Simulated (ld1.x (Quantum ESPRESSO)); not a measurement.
**Niobium: generating and testing an ultrasoft potential**

Task: generate the file, and judge it by its errors in other configurations, its logarithmic derivatives, its ghosts and its cutoff.

Program: ld1.x (Quantum ESPRESSO) 7.5. Reference atom: PBE, scalar-relativistic, spherical and spin-unpolarised. All values are calculated.

### 1 The atom and the settings

The settings as typed:

```json
{"element": "niobium (Nb, Z = 41)", "type": "ultrasoft", "frozen core": "[Ar] 3d10", "valence charge": "13", "reference configuration": "4s2 4p6 4d4 5s1 5p0", "partial waves": "4s (bound): rcut 1.90, rcutus 2.10 bohr; 5s (bound): rcut 1.90, rcutus 2.10 bohr; 4p (bound): rcut 1.85, rcutus 2.30 bohr; 5p (bound, empty): rcut 1.85, rcutus 2.30 bohr; 4d (bound): rcut 1.55, rcutus 1.65 bohr; 4d channel at 0.25 Ry: rcut 1.55, rcutus 1.65 bohr", "local potential": "all-electron potential smoothed inside 1.30 bohr (lloc = -2)", "core correction": "Bessel-smoothed model core inside 1.00 bohr", "augmentation charge": "built from norm-conserving waves at rcut, not smoothed further"}
```

The outer shells as boxes (Hund's rule for the drawing; the calculation is spin-unpolarised):

```
[Ar] core
3d [↑↓][↑↓][↑↓][↑↓][↑↓]
4s [↑↓]
4p [↑↓][↑↓][↑↓]
4d [↑ ][↑ ][↑ ][↑ ][  ]
5s [↑ ]
5p [  ][  ][  ]
```

The nodes and maxima of the atom's own shells, from an earlier all-electron run, set the scale for the radii.

All-electron outer shells of the reference configuration (PBE, scalar-relativistic, ld1.x):

```
shell  level (eV)  outermost node (bohr)  outermost maximum (bohr)
   3p     -346.84                   0.17                      0.39
   3d     -196.29                      –                      0.33
   4s      -58.39                   0.53                      1.04
   4p      -34.52                   0.54                      1.12
   5s       -3.98                   1.41                      3.08
   4d       -3.04                   0.55                      1.49
   5p       -1.11                   1.63                      4.26
```

### 2 Generating the potential

Nb.in reads:

```
 &input
   title='Nb', zed=41., rel=1, dft='PBE', iswitch=3,
   config='[Kr] 4d4 5s1 5p0',
   nld=3, rlderiv=2.50, eminld=-6.0, emaxld=5.0, deld=0.02
 /
 &inputp
   pseudotype=3, tm=.true., lloc=-2, rcloc=1.30,
   nlcc=.true., new_core_ps=.true., rcore=1.00,
   file_pseudopw='Nb.UPF', file_wfcaegen='ae.wfc', file_wfcncgen='nc.wfc', file_beta='beta', file_chi='chi', file_wfcusgen='us.wfc'
 /
6
4S  1  0   2.00   0.00  1.90  2.10  0.0
5S  2  0   1.00   0.00  1.90  2.10  0.0
4P  2  1   6.00   0.00  1.85  2.30  0.0
5P  3  1   0.00   0.00  1.85  2.30  0.0
4D  3  2   4.00   0.00  1.55  1.65  0.0
4D  3  2   0.00   0.25  1.55  1.65  0.0
 &test
   configts(1)='4s2 4p6 4d4 5s1 5p0'
 /
```

Run with:

```bash
$ ld1.x < Nb.in > Nb.out
```

Output in Nb.out (without the banner and most projector matrices):

```text
     Program LD1 v.7.5
     --------------------------- All-electron run ----------------------------

     Nb
     scalar relativistic calculation

     atomic number is 41.00
     dft =PBE   lsd =0 sic =0 latt =0  beta=0.20 tr2=1.0E-14
     Exchange-correlation= PBE
                           (   1   4   3   4   0   0   0)
     mesh =1227 r(mesh) = 100.62774 a.u. xmin = -7.00 dx = 0.01250
     1 Ry =  13.60569312 eV, c = 137.03599908

     n l     nl                  e(Ry)          e(Ha)          e(eV)
     1 0     1S 1( 2.00)     -1382.4059      -691.2029    -18808.5898
     2 0     2S 1( 2.00)      -193.3636       -96.6818     -2630.8458
     2 1     2P 1( 6.00)      -172.6539       -86.3269     -2349.0758
     3 0     3S 1( 2.00)       -32.2625       -16.1312      -438.9531
     3 1     3P 1( 6.00)       -25.4924       -12.7462      -346.8419
     4 0     4S 1( 2.00)        -4.2918        -2.1459       -58.3934
     4 1     4P 1( 6.00)        -2.5372        -1.2686       -34.5207
     3 2     3D 1(10.00)       -14.4271        -7.2136      -196.2913
     4 2     4D 1( 4.00)        -0.2234        -0.1117        -3.0401
     5 0     5S 1( 1.00)        -0.2927        -0.1463        -3.9817
     5 1     5P 1( 0.00)        -0.0816        -0.0408        -1.1108

     final scf error:  2.7E-15 reached in  33 iterations

     Etot =   -7639.229153 Ry,   -3819.614576 Ha, -103937.007546 eV

     Ekin =    7865.606760 Ry,    3932.803380 Ha,  107017.031802 eV
     Encl =  -18404.451792 Ry,   -9202.225896 Ha, -250405.323176 eV
     Eh   =    3136.952470 Ry,    1568.476235 Ha,   42680.412646 eV
     Exc  =    -237.336591 Ry,    -118.668295 Ha,   -3229.128818 eV

     normalization and overlap integrals

     s(1S/1S) =  1.000000  <r> =   0.0361  <r2> =    0.0018  r(max) =   0.0235
     s(2S/2S) =  1.000000  <r> =   0.1580  <r2> =    0.0294  r(max) =   0.1335
     s(2P/2P) =  1.000000  <r> =   0.1377  <r2> =    0.0232  r(max) =   0.1066
     s(3S/3S) =  1.000000  <r> =   0.4432  <r2> =    0.2251  r(max) =   0.3961
     s(3P/3P) =  1.000000  <r> =   0.4458  <r2> =    0.2314  r(max) =   0.3912
     s(4S/4S) =  1.000000  <r> =   1.1592  <r2> =    1.5246  r(max) =   1.0371
     s(4P/4P) =  1.000000  <r> =   1.3033  <r2> =    1.9519  r(max) =   1.1179
     s(3D/3D) =  1.000000  <r> =   0.4330  <r2> =    0.2261  r(max) =   0.3325
     s(4D/4D) =  1.000000  <r> =   2.2153  <r2> =    6.2771  r(max) =   1.4902
     s(5S/5S) =  1.000000  <r> =   3.7295  <r2> =   16.0135  r(max) =   3.0769
     s(5P/5P) =  1.000000  <r> =   5.4740  <r2> =   35.3447  r(max) =   4.2585

     ------------------------ End of All-electron run ------------------------

     --------------------- Generating US pseudopotential ---------------------

      Generating local potential from pseudized AE potential:
      Matching radius rcloc =   1.3000
      Enforcing V''(0)=0 (lloc=-2)

      Local pseudo, rcloc= 1.299 Estimated cut-off energy=    18.39 Ry

      Computing core charge for nlcc:

       r > 1.01 : true rho core
      Core charge pseudized with two Bessel functions
      Integrated core pseudo-charge :   5.85

      Wfc   4S  rcut= 1.890  Using Troullier-Martins method
      Wfc-us  4S rcutus= 2.088  Estimated cut-off energy=    12.92 Ry

      Wfc   5S  rcut= 1.890  Using Troullier-Martins method
      Wfc-us  5S rcutus= 2.088  Estimated cut-off energy=    26.40 Ry

      Wfc   4P  rcut= 1.843  Using Troullier-Martins method
      Wfc-us  4P rcutus= 2.308  Estimated cut-off energy=    16.25 Ry

      Wfc   5P  rcut= 1.843  Using Troullier-Martins method
      Wfc-us  5P rcutus= 2.308  Estimated cut-off energy=    30.50 Ry

      Wfc   4D  rcut= 1.547  Using Troullier-Martins method
      Wfc-us  4D rcutus= 1.668  Estimated cut-off energy=    40.25 Ry

      Wfc   4D  rcut= 1.547  Using Troullier-Martins method
      Wfc-us  4D rcutus= 1.668  Estimated cut-off energy=    41.35 Ry

     ------------------- End of pseudopotential generation -------------------

     [... the all-electron block is printed once more ...]


     Computing logarithmic derivative in   2.50352
     Computing logarithmic derivative in   2.50352
     Computing the partial wave expansion
     R is outside the sphere for l=    0 j= 0.00
     R is outside the sphere for l=    0 j= 0.00
     R is outside the sphere for l=    1 j= 0.00
     R is outside the sphere for l=    1 j= 0.00
     R is outside the sphere for l=    2 j= 0.00
     R is outside the sphere for l=    2 j= 0.00

     ---------------------- Testing the pseudopotential ----------------------

     Nb
     scalar relativistic calculation

     atomic number is 41.00   valence charge is 13.00
     dft =PBE   lsd =0 sic =0 latt =0  beta=0.20 tr2=1.0E-14
     mesh =1227 r(mesh) = 100.62774 xmin = -7.00 dx = 0.01250

     n l     nl             e AE (Ry)        e PS (Ry)    De AE-PS (Ry)
     1 0     4S   1( 2.00)       -4.29183       -4.35603        0.06419  !
     2 1     4P   1( 6.00)       -2.53723       -2.59693        0.05970  !
     3 2     4D   1( 4.00)       -0.22345       -0.27091        0.04746  !
     2 0     5S   1( 1.00)       -0.29265       -0.22611       -0.06655  !
     3 1     5P   1( 0.00)       -0.08164       -0.07584       -0.00580  !

     eps = 8.5E-15  iter = 14

     Etot =   -7639.229153 Ry,   -3819.614576 Ha, -103937.007546 eV
     Etotps =  -127.622058 Ry,     -63.811029 Ha,   -1736.386561 eV

     Ekin =      27.868174 Ry,      13.934087 Ha,     379.165830 eV
     Encl =    -237.391004 Ry,    -118.695502 Ha,   -3229.869157 eV
     Ehrt =      92.229559 Ry,      46.114780 Ha,    1254.847082 eV
     Ecxc =     -28.572047 Ry,     -14.286024 Ha,    -388.742509 eV
     (Ecc =     -13.182618 Ry,      -6.591309 Ha,    -179.358654 eV)
     Epseu=      18.243260 Ry,       9.121630 Ha,     248.212193 eV

     ---------------------- End of pseudopotential test ----------------------
```

Run time: 1.6 s. Hardware: 1 thread of Neoverse-V2, shared host. This counts the later configuration tests of the new file too.

Partial waves on a coarse radial grid (AE all-electron, PS pseudo):

```csv
r (bohr),4s AE,4s PS
0.115,0.3626,0.2159
0.230,-0.2881,0.4220
0.345,-0.5744,0.6094
0.460,-0.2894,0.7703
0.575,0.1833,0.8985
0.690,0.6028,0.9903
0.805,0.8875,1.0440
0.920,1.0366,1.0604
1.035,1.0776,1.0425
1.150,1.0436,0.9951
1.265,0.9643,0.9242
1.380,0.8620,0.8368
1.495,0.7523,0.7401
1.610,0.6448,0.6408
1.725,0.5451,0.5447
1.840,0.4559,0.4563
1.955,0.3781,0.3783
2.070,0.3115,0.3115
2.185,0.2552,0.2552
2.300,0.2081,0.2081
2.415,0.1691,0.1691
2.530,0.1370,0.1370
2.645,0.1106,0.1106
2.760,0.0892,0.0892
2.875,0.0718,0.0718
2.990,0.0577,0.0577
```

[end of part 1 of 2]
